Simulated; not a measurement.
Debugging energies of removing a hydrogen of CH6GeN2O, SMILES [NH2][GeH]1[NH]C[O]1 (the DFT code, driven from Python).

Input file `ch6gen2o.xyz`:
```text
11

N    -1.98990   -0.14400   -0.76170
Ge   -0.61310   -0.63500    0.29790
N     0.47630    0.77060    0.65670
C     1.56500    0.16030   -0.24110
O     0.82380   -1.03330   -0.69010
H    -2.67640    0.47710   -0.16660
H    -1.62380    0.55930   -1.48360
H    -0.85820   -1.56870    1.47970
H     0.84120    0.64720    1.69590
H     2.43820   -0.11000    0.31360
H     1.68220    0.81940   -1.08010
```

Script `run_bde.py`:
```python
"""Cost of removing each kind of hydrogen from CH6GeN2O, fragments frozen."""

import dft as az

SETTINGS = {
    "basis": "def2-SVPD",
    "functional": "hf",
    "kgrid": (2, 2, 2),
}


def single_point(molecule, charge=0, unpaired=0):
    calc = (
        molecule.calculation()
        .basis(gaussian=SETTINGS["basis"])
        .functional(SETTINGS["functional"])
        .kpoints(*SETTINGS["kgrid"])
    )
    if charge:
        calc = calc.charge(charge)
    if unpaired:
        calc = calc.spin("collinear", total=unpaired)
    return calc.run(threads=1).report["free_energy_ev"]

def without(molecule, index):
    rest = az.Crystal.molecule()
    for i, site in enumerate(molecule.cartesian_sites):
        if i != index:
            rest = rest.atom(site.symbol, site.position_ang)
    return rest

molecule = az.Crystal.molecule_from_extxyz("ch6gen2o.xyz")

whole = single_point(molecule, 0)
hydrogen = single_point(az.Crystal.molecule().atom("H", (0, 0, 0)), 0, 1)
print(f"E(molecule) = {whole:.5f} eV, E(H) = {hydrogen:.5f} eV")
for index in [6, 7, 8]:
    radical = single_point(without(molecule, index), 0, 1)
    print(f"H{index}: homolysis {96.485332 * (radical + hydrogen - whole):.1f} kJ/mol")
```

```console
$ python run_bde.py
Traceback (most recent call last):
  File "run_bde.py", line 34, in <module>
    whole = single_point(molecule, 0)
  File "run_bde.py", line 23, in single_point
    return calc.run(threads=1).report["free_energy_ev"]
           ~~~~~~~~^^^^^^^^^^^
  ...
dft.RefusalError: invalid value for `basis.gaussian`: such a run doesn't read kpoints; remove what it names
$ echo $?
1
```
(Library frames cut from the traceback.)

What is wrong, and how is it mended?

The fault: a molecule in a Gaussian basis takes no k-points. The correction:

```diff
--- before
+++ after
@@ -7,3 +7,2 @@
     "functional": "hf",
-    "kgrid": (2, 2, 2),
 }
@@ -16,3 +15,2 @@
         .functional(SETTINGS["functional"])
-        .kpoints(*SETTINGS["kgrid"])
     )
```

After the fix:

```console
$ python run_bde.py
E(molecule) = -62587.32669 eV, E(H) = -13.58606 eV
H6: homolysis 350.4 kJ/mol
H7: homolysis 292.0 kJ/mol
H8: homolysis 315.2 kJ/mol
```

Notes:
- Total energies depend on the basis set; only differences at equal settings carry meaning.
- The geometry is a force-field or estimated start, not a minimum of this method, and the basis set is short of its limit. All parts are taken at fixed geometry, without zero-point energy.
- Hartree-Fock leaves correlation out, so bond, atomisation and ionisation energies come out well too low.
- Hardware and time: 53 s on 1 thread of Arm Neoverse V2 (shared host), peak memory 0.86 GiB.

(Lines on the test bed's own set-up are left out of the output.)
